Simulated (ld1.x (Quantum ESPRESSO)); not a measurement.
# Ni: generating and testing a TM potential, part 2 of 2

Do these settings give a usable potential? It is generated, then checked for transferability, scattering, ghosts and hardness.

ld1.x (Quantum ESPRESSO) 7.5; PBEsol, scalar-relativistic. The steps go on from the part before.

## (3) Transferability test

Ni.test.in reads:

```
 &input
   title='Ni', zed=28., rel=1, dft='PBESOL', iswitch=2,
   config='[Ar] 3d8 4s2 4p0'
 /
 &test
   file_pseudo='Ni.UPF', nconf=8,
   configts(1)='3d8 4s2 4p0',
   configts(2)='3d8 4s1 4p0',
   configts(3)='3d8 4s0 4p0',
   configts(4)='3d7 4s0 4p0',
   configts(5)='3d9 4s0 4p0',
   configts(6)='3d7 4s2 4p1',
   configts(7)='3d6 4s0 4p0',
   configts(8)='3d7 4s2 4p0'
 /
```

On the command line:

```sh
ld1.x < Ni.test.in > Ni.test.out
```

Ni.test.out, the pseudopotential blocks, each with the warnings that came before it:

```text
     ---------------------- Testing the pseudopotential ----------------------

     Ni
     scalar relativistic calculation

     atomic number is 28.00   valence charge is 10.00
     dft =PBESOL   lsd =0 sic =0 latt =0  beta=0.20 tr2=1.0E-14
     mesh =1195 r(mesh) =  98.77016 xmin = -7.00 dx = 0.01250

     n l     nl             e AE (Ry)        e PS (Ry)    De AE-PS (Ry)
     3 2     3D   1( 8.00)       -0.65417       -0.65414       -0.00003
     1 0     4S   1( 2.00)       -0.41616       -0.41616        0.00000
     2 1     4P   1( 0.00)       -0.08762       -0.08762       -0.00000

     eps = 6.0E-16  iter =  6

     Etot =   -3038.473244 Ry,   -1519.236622 Ha,  -41340.534517 eV
     Etotps =  -115.419137 Ry,     -57.709568 Ha,   -1570.357352 eV

     Ekin =     133.846377 Ry,      66.923189 Ha,    1821.072733 eV
     Encl =    -161.241239 Ry,     -80.620619 Ha,   -2193.798812 eV
     Ehrt =      74.059924 Ry,      37.029962 Ha,    1007.636594 eV
     Ecxc =     -56.496542 Ry,     -28.248271 Ha,    -768.674619 eV
     (Ecc =     -37.153738 Ry,     -18.576869 Ha,    -505.502352 eV)
     Epseu=    -105.587656 Ry,     -52.793828 Ha,   -1436.593249 eV

     ---------------------- End of pseudopotential test ----------------------

     ---------------------- Testing the pseudopotential ----------------------

     Ni
     scalar relativistic calculation

     atomic number is 28.00   valence charge is 10.00
     dft =PBESOL   lsd =0 sic =0 latt =0  beta=0.20 tr2=1.0E-14
     mesh =1195 r(mesh) =  98.77016 xmin = -7.00 dx = 0.01250

     n l     nl             e AE (Ry)        e PS (Ry)    De AE-PS (Ry)
     3 2     3D   1( 8.00)       -1.31961       -1.31490       -0.00471
     1 0     4S   1( 1.00)       -0.96845       -0.96990        0.00145
     2 1     4P   1( 0.00)       -0.55314       -0.55414        0.00100

     eps = 5.6E-16  iter =  9

     Etot =   -3037.787020 Ry,   -1518.893510 Ha,  -41331.197968 eV
     Etotps =  -114.732330 Ry,     -57.366165 Ha,   -1561.012867 eV
     dEtot_ae =       0.686224 Ry
     dEtot_ps =       0.686807 Ry,   Delta E=      -0.000583 Ry

     Ekin =     134.820617 Ry,      67.410309 Ha,    1834.327944 eV
     Encl =    -154.480178 Ry,     -77.240089 Ha,   -2101.809900 eV
     Ehrt =      67.812872 Ry,      33.906436 Ha,     922.641128 eV
     Ecxc =     -56.132665 Ry,     -28.066333 Ha,    -763.723816 eV
     (Ecc =     -37.153738 Ry,     -18.576869 Ha,    -505.502352 eV)
     Epseu=    -106.752975 Ry,     -53.376488 Ha,   -1452.448224 eV

     ---------------------- End of pseudopotential test ----------------------

     ---------------------- Testing the pseudopotential ----------------------

     Ni
     scalar relativistic calculation

     atomic number is 28.00   valence charge is 10.00
     dft =PBESOL   lsd =0 sic =0 latt =0  beta=0.20 tr2=1.0E-14
     mesh =1195 r(mesh) =  98.77016 xmin = -7.00 dx = 0.01250

     n l     nl             e AE (Ry)        e PS (Ry)    De AE-PS (Ry)
     3 2     3D   1( 8.00)       -2.08291       -2.07721       -0.00570  !
     1 0     4S   1( 0.00)       -1.57641       -1.58438        0.00797  !
     2 1     4P   1( 0.00)       -1.08772       -1.09438        0.00666  !

     eps = 3.9E-15  iter =  9

     Etot =   -3036.518386 Ry,   -1518.259193 Ha,  -41313.937317 eV
     Etotps =  -113.459569 Ry,     -56.729784 Ha,   -1543.696073 eV
     dEtot_ae =       1.954858 Ry
     dEtot_ps =       1.959568 Ry,   Delta E=      -0.004710 Ry

     Ekin =     136.281887 Ry,      68.140944 Ha,    1854.209538 eV
     Encl =    -146.606691 Ry,     -73.303345 Ha,   -1994.685647 eV
     Ehrt =      61.276437 Ry,      30.638218 Ha,     833.708394 eV
     Ecxc =     -55.760787 Ry,     -27.880393 Ha,    -758.664152 eV
     (Ecc =     -37.153738 Ry,     -18.576869 Ha,    -505.502352 eV)
     Epseu=    -108.650415 Ry,     -54.325208 Ha,   -1478.264207 eV

     ---------------------- End of pseudopotential test ----------------------

     ---------------------- Testing the pseudopotential ----------------------

     Ni
     scalar relativistic calculation

     atomic number is 28.00   valence charge is 10.00
     dft =PBESOL   lsd =0 sic =0 latt =0  beta=0.20 tr2=1.0E-14
     mesh =1195 r(mesh) =  98.77016 xmin = -7.00 dx = 0.01250

     n l     nl             e AE (Ry)        e PS (Ry)    De AE-PS (Ry)
     3 2     3D   1( 7.00)       -3.45662       -3.51126        0.05464  !
     1 0     4S   1( 0.00)       -2.43992       -2.47109        0.03118  !
     2 1     4P   1( 0.00)       -1.84973       -1.86266        0.01293  !

     eps = 6.4E-15  iter =  7

     Etot =   -3033.766837 Ry,   -1516.883419 Ha,  -41276.500594 eV
     Etotps =  -110.687587 Ry,     -55.343793 Ha,   -1505.981340 eV
     dEtot_ae =       4.706407 Ry
     dEtot_ps =       4.731550 Ry,   Delta E=      -0.025143 Ry

     Ekin =     129.470548 Ry,      64.735274 Ha,    1761.536543 eV
     Encl =    -132.354357 Ry,     -66.177178 Ha,   -1800.772760 eV
     Ehrt =      50.295995 Ry,      25.147998 Ha,     684.311876 eV
     Ecxc =     -54.276086 Ry,     -27.138043 Ha,    -738.463773 eV
     (Ecc =     -37.153738 Ry,     -18.576869 Ha,    -505.502352 eV)
     Epseu=    -103.823687 Ry,     -51.911844 Ha,   -1412.593226 eV

     ---------------------- End of pseudopotential test ----------------------

     ---------------------- Testing the pseudopotential ----------------------

     Ni
     scalar relativistic calculation

     atomic number is 28.00   valence charge is 10.00
     dft =PBESOL   lsd =0 sic =0 latt =0  beta=0.20 tr2=1.0E-14
     mesh =1195 r(mesh) =  98.77016 xmin = -7.00 dx = 0.01250

     n l     nl             e AE (Ry)        e PS (Ry)    De AE-PS (Ry)
     3 2     3D   1( 9.00)       -0.95142       -0.93304       -0.01838  !
     1 0     4S   1( 0.00)       -0.83906       -0.85031        0.01125  !
     2 1     4P   1( 0.00)       -0.46406       -0.47348        0.00941  !

     eps = 1.7E-16  iter = 11

     Etot =   -3038.012846 Ry,   -1519.006423 Ha,  -41334.270486 eV
     Etotps =  -114.938560 Ry,     -57.469280 Ha,   -1563.818779 eV
     dEtot_ae =       0.460398 Ry
     dEtot_ps =       0.480576 Ry,   Delta E=      -0.020178 Ry

     Ekin =     139.912663 Ry,      69.956332 Ha,    1903.608757 eV
     Encl =    -158.355737 Ry,     -79.177869 Ha,   -2154.539569 eV
     Ehrt =      71.192815 Ry,      35.596407 Ha,     968.627593 eV
     Ecxc =     -56.814812 Ry,     -28.407406 Ha,    -773.004904 eV
     (Ecc =     -37.153738 Ry,     -18.576869 Ha,    -505.502352 eV)
     Epseu=    -110.873488 Ry,     -55.436744 Ha,   -1508.510657 eV

     ---------------------- End of pseudopotential test ----------------------

     ---------------------- Testing the pseudopotential ----------------------

     Ni
     scalar relativistic calculation

     atomic number is 28.00   valence charge is 10.00
     dft =PBESOL   lsd =0 sic =0 latt =0  beta=0.20 tr2=1.0E-14
     mesh =1195 r(mesh) =  98.77016 xmin = -7.00 dx = 0.01250

     n l     nl             e AE (Ry)        e PS (Ry)    De AE-PS (Ry)
     3 2     3D   1( 7.00)       -1.19199       -1.22962        0.03764  !
     1 0     4S   1( 2.00)       -0.59447       -0.59276       -0.00171
     2 1     4P   1( 1.00)       -0.19200       -0.18802       -0.00398

     eps = 7.6E-15  iter = 17

     Etot =   -3037.695744 Ry,   -1518.847872 Ha,  -41329.956093 eV
     Etotps =  -114.622947 Ry,     -57.311474 Ha,   -1559.524643 eV
     dEtot_ae =       0.777500 Ry
     dEtot_ps =       0.796189 Ry,   Delta E=      -0.018690 Ry

     Ekin =     127.389102 Ry,      63.694551 Ha,    1733.217029 eV
     Encl =    -155.595629 Ry,     -77.797815 Ha,   -2116.986386 eV
     Ehrt =      69.243754 Ry,      34.621877 Ha,     942.109273 eV
     Ecxc =     -55.611206 Ry,     -27.805603 Ha,    -756.629000 eV
     (Ecc =     -37.153738 Ry,     -18.576869 Ha,    -505.502352 eV)
     Epseu=    -100.048968 Ry,     -50.024484 Ha,   -1361.235558 eV

     ---------------------- End of pseudopotential test ----------------------

     Warning: n=3, l=2 expected 0 nodes, found 1
     ---------------------- Testing the pseudopotential ----------------------

     Ni
     scalar relativistic calculation

     atomic number is 28.00   valence charge is 10.00
     dft =PBESOL   lsd =0 sic =0 latt =0  beta=0.20 tr2=1.0E-14
     mesh =1195 r(mesh) =  98.77016 xmin = -7.00 dx = 0.01250

     n l     nl             e AE (Ry)        e PS (Ry)    De AE-PS (Ry)
     3 2     3D   1( 6.00)       -5.02992       -5.19152        0.16159  !
     1 0     4S   1( 0.00)       -3.40905       -3.55467        0.14562  !
     2 1     4P   1( 0.00)       -2.72761       -2.77652        0.04890  !

     eps = 4.5E-16  iter =  7

     Etot =   -3029.539189 Ry,   -1514.769595 Ha,  -41218.980514 eV
     Etotps =  -106.354998 Ry,     -53.177499 Ha,   -1447.033461 eV
     dEtot_ae =       8.934054 Ry
     dEtot_ps =       9.064139 Ry,   Delta E=      -0.130084 Ry

     Ekin =     119.344579 Ry,      59.672289 Ha,    1623.765715 eV
     Encl =    -116.241589 Ry,     -58.120794 Ha,   -1581.547387 eV
     Ehrt =      39.132690 Ry,      19.566345 Ha,     532.427373 eV
     Ecxc =     -52.420793 Ry,     -26.210396 Ha,    -713.221219 eV
     (Ecc =     -37.153738 Ry,     -18.576869 Ha,    -505.502352 eV)
     Epseu=     -96.169885 Ry,     -48.084943 Ha,   -1308.457944 eV

     ---------------------- End of pseudopotential test ----------------------

     ---------------------- Testing the pseudopotential ----------------------

     Ni
     scalar relativistic calculation

     atomic number is 28.00   valence charge is 10.00
     dft =PBESOL   lsd =0 sic =0 latt =0  beta=0.20 tr2=1.0E-14
     mesh =1195 r(mesh) =  98.77016 xmin = -7.00 dx = 0.01250

     n l     nl             e AE (Ry)        e PS (Ry)    De AE-PS (Ry)
     3 2     3D   1( 7.00)       -1.76634       -1.79191        0.02557  !
     1 0     4S   1( 2.00)       -1.10409       -1.09947       -0.00462
     2 1     4P   1( 0.00)       -0.64347       -0.63534       -0.00813  !

     eps = 6.0E-16  iter = 12

     Etot =   -3037.286252 Ry,   -1518.643126 Ha,  -41324.384668 eV
     Etotps =  -114.219610 Ry,     -57.109805 Ha,   -1554.036964 eV
     dEtot_ae =       1.186992 Ry
     dEtot_ps =       1.199526 Ry,   Delta E=      -0.012534 Ry

     Ekin =     127.169768 Ry,      63.584884 Ha,    1730.232832 eV
     Encl =    -149.929010 Ry,     -74.964505 Ha,   -2039.888096 eV
     Ehrt =      63.968279 Ry,      31.984139 Ha,     870.332773 eV
     Ecxc =     -55.289091 Ry,     -27.644546 Ha,    -752.246410 eV
     (Ecc =     -37.153738 Ry,     -18.576869 Ha,    -505.502352 eV)
     Epseu=    -100.139556 Ry,     -50.069778 Ha,   -1362.468064 eV

     ---------------------- End of pseudopotential test ----------------------
```

Excitation and ionisation energies from 3d8 4s2 4p0, with the error of the potential. A star marks tests that logged a warning. The frozen-core shift comes from a second all-electron run, not shown, with the core orbitals held at their reference shape; it is that run's ΔE less the relaxed one.

| valence configuration | charge | ΔE all-electron (eV) | error AE − PS (meV) | frozen-core shift (meV) |
| --- | --- | --- | --- | --- |
| 3d8 4s1 4p0 | +1 | 9.337 | -7.9 | +2.5 |
| 3d8 4s0 4p0 | +2 | 26.597 | -64 | +11 |
| 3d7 4s0 4p0 | +3 | 64.034 | -342 | +208 |
| 3d9 4s0 4p0 | +1 | 6.264 | -275 | +104 |
| 3d7 4s2 4p1 | 0 | 10.578 | -254 | +141 |
| 3d6 4s0 4p0 * | +4 | 121.554 | -1770 | +1219 |
| 3d7 4s2 4p0 | +1 | 16.150 | -171 | +139 |

## (4) Logarithmic derivatives

Taken from the files of the generation run. The phase is arctan(r·u′/u) with u = r·R, unwrapped, with energies in Ry. A pole is an energy at which the radial function vanishes at the test radius. The pseudo phase is shifted by a multiple of π to meet the all-electron one at the reference energy. Levels narrower than the energy grid can be missing from the poles. The last column is the largest difference on the grid between −1 and +1 Ry.

| channel | radius (bohr) | reference (Ry) | poles AE | poles PS | window around the reference with phases within 0.05 rad (Ry) | largest difference near zero (rad) |
| --- | --- | --- | --- | --- | --- | --- |
| s | 2.96 | -0.42 | 0.52 | 0.48, 2.76 | below 1.3 | 0.018 |
| p | 2.96 | -0.09 | 1.38 | 1.32 | below 2.2 | 0.008 |
| d | 2.96 | -0.65 | -0.61, 2.97 | -0.61, 3.23 | below 0.7 | 0.074 |

Phases (rad) along the scan:

```csv
E (Ry),d AE,d PS,p AE,p PS
-3.00,1.382,1.382,1.363,1.362
-2.52,1.365,1.365,1.341,1.340
-2.04,1.344,1.344,1.310,1.309
-1.56,1.312,1.312,1.262,1.262
-1.08,1.248,1.249,1.179,1.178
-0.60,-1.606,-1.605,0.988,0.986
-0.12,-1.918,-1.914,0.254,0.254
0.36,-2.102,-2.087,-1.065,-1.070
0.84,-2.603,-2.529,-1.424,-1.432
1.32,-3.848,-3.706,-1.558,-1.571
1.80,-4.402,-4.343,-1.642,-1.667
2.28,-4.587,-4.549,-1.717,-1.777
2.76,-4.681,-4.649,-1.813,-2.010
3.24,-4.748,-4.714,-1.992,-3.282
3.72,-4.810,-4.766,-2.551,-4.381
4.20,-4.883,-4.818,-3.885,-4.583
4.68,-5.006,-4.881,-4.362,-4.671
```

## (5) Cutoff and ghost test in a Bessel basis

A separate test, outside the generator: the pseudo-atom's Hamiltonian at the reference potential is diagonalised in spherical Bessel functions j_l(qr) that vanish at 20 bohr, with q² up to the cutoff.

All-electron valence levels (Ry): 4s -0.4162, 4p -0.0876, 3d -0.6542. The lowest levels of each channel (Ry) by cutoff; the last column sums, over occupied levels, occupation times the distance from the level at 400 Ry. A positive value at high cutoff is not a bound level.

```csv
cutoff (Ry),s #1,p #1,d #1,f #1,Σ f·Δε (mRy)
8,-0.4135,-0.0871,0.0639,0.1135,5748.6
18,-0.4156,-0.0876,0.0638,0.1135,5743.8
35,-0.4161,-0.0876,0.0637,0.1135,5741.9
55,-0.4162,-0.0876,0.0634,0.1135,5739.8
90,-0.4162,-0.0876,0.0605,0.1135,5716.1
140,-0.4162,-0.0876,-0.3933,0.1135,2085.6
230,-0.4162,-0.0876,-0.6485,0.1135,44.6
260,-0.4162,-0.0876,-0.6532,0.1135,7.1
400,-0.4162,-0.0876,-0.6541,0.1135,0.0
```

The sum stays within 10 mRy from 260 Ry and within 1 mRy only somewhere over 300 Ry. The sum leaves out empty levels, which can need more. Ghost test: no level below the all-electron spectrum of its channel (s, p, d, f tested).

## (6) Summary of results

This closing draws on all 2 parts.

| quantity | value |
| --- | --- |
| cutoffs for 10 and 1 mRy, occupied levels | 260 Ry and over 300 Ry |
| bound ghosts | none found |
| largest test error (AE − PS) | -1770 meV, for 3d6 4s0 4p0 (this test logged a warning) |
| largest phase difference near zero energy, channels read | 0.074 rad |

What this shows: By total energies transferability is poor: the largest error is 1770 meV on 121.6 eV, for 3d6 4s0 4p0. The potential is very hard: the looser tolerance needs 260 Ry. The tighter tolerance needs over 300 Ry, and converged work needs a cutoff nearer that. The slowest occupied level is 3d: taken alone it needs 260 Ry to come within 1 mRy, against 18 Ry for 4s. It is free of bound ghosts as far as tested. Of the channels read, d scatters worst near zero energy, by up to 0.07 rad.

Time and hardware: the run behind this took 3.8 s of wall time on one thread of Intel Xeon Platinum 8488C. The machine was shared with other jobs.
